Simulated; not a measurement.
# ZrTiTe4: the cost of one run

Method: DFT PBE, scalar-relativistic, plane waves, PAW.

## (1) Starting point

It takes space group I-4m2 (No. 119, tetragonal). The conventional cell has a = 6.476 Å, b = 6.476 Å, c = 8.875 Å, α = 90.00°, β = 90.00°, γ = 90.00°. Zr (site symmetry -4m2) is surrounded by 4 Te at 2.49 Å. Ti (site symmetry -4m2) has 8 Te at 3.19 Å as nearest neighbours. Te (site symmetry 2) has 1 Zr at 2.49 Å and 2 Te at 2.95 Å and 2 Ti at 3.19 Å as nearest neighbours.

As a file:

```cif
data_structure
_symmetry_space_group_name_H-M 'P 1'
_symmetry_Int_Tables_number 1
_cell_length_a 6.3763
_cell_length_b 6.3763
_cell_length_c 6.3763
_cell_angle_alpha 118.966
_cell_angle_beta 118.966
_cell_angle_gamma 91.801
_cell_volume 186.08
loop_
_atom_site_label
_atom_site_type_symbol
_atom_site_fract_x
_atom_site_fract_y
_atom_site_fract_z
_atom_site_occupancy
Zr1 Zr 0.00000 0.00000 0.00000 1
Ti1 Ti 0.25000 0.75000 0.50000 1
Te1 Te 0.27193 0.27193 0.54387 1
Te2 Te 0.72807 0.72807 0.45613 1
Te3 Te 0.72807 0.27193 0.00000 1
Te4 Te 0.27193 0.72807 0.00000 1
```

A structure generator made this guess: random cell by space group and Wyckoff sites (I-4m2, No. 119). Lengths come from tabulated atomic sizes and are only a guess.

## (2) The guess as it stands, on a coarse mesh

File input.yaml:

```yaml
crystal:
  lattice:
    - [-3.23786023, 3.23786023, 4.43733533]
    - [3.23786023, -3.23786023, 4.43733533]
    - [3.23786023, 3.23786023, -4.43733533]
  atoms:
    - { symbol: Zr, position: [0.0, 0.0, 0.0] }
    - { symbol: Ti, position: [0.25, 0.75, 0.5] }
    - { symbol: Te, position: [0.27193282, 0.27193282, 0.54386564] }
    - { symbol: Te, position: [0.72806718, 0.72806718, 0.45613436] }
    - { symbol: Te, position: [0.72806718, 0.27193282, 0.0] }
    - { symbol: Te, position: [0.27193282, 0.72806718, 0.0] }
basis:
  ecutwfc: 420
kpoints:
  mp_grid: { grid: [4, 4, 4] }
hamiltonian:
  xc: pbe
scf:
  occupations: { method: gaussian, width: 0.1 }
  lower_state_search: "off"
output:
  forces: true
  stress: true
  eigenvalues: true
```

Command:

```console
$ dft run input.yaml --threads 1 --pin off --max-ram 2560MiB --backend cpu --events-out ev --progress --plain --runs-dir out
```

What time and memory should one allow on 1 thread of Intel Xeon 6975P-C (Granite Rapids), shared host?

About 6 s, with a peak of 0.48 GiB.
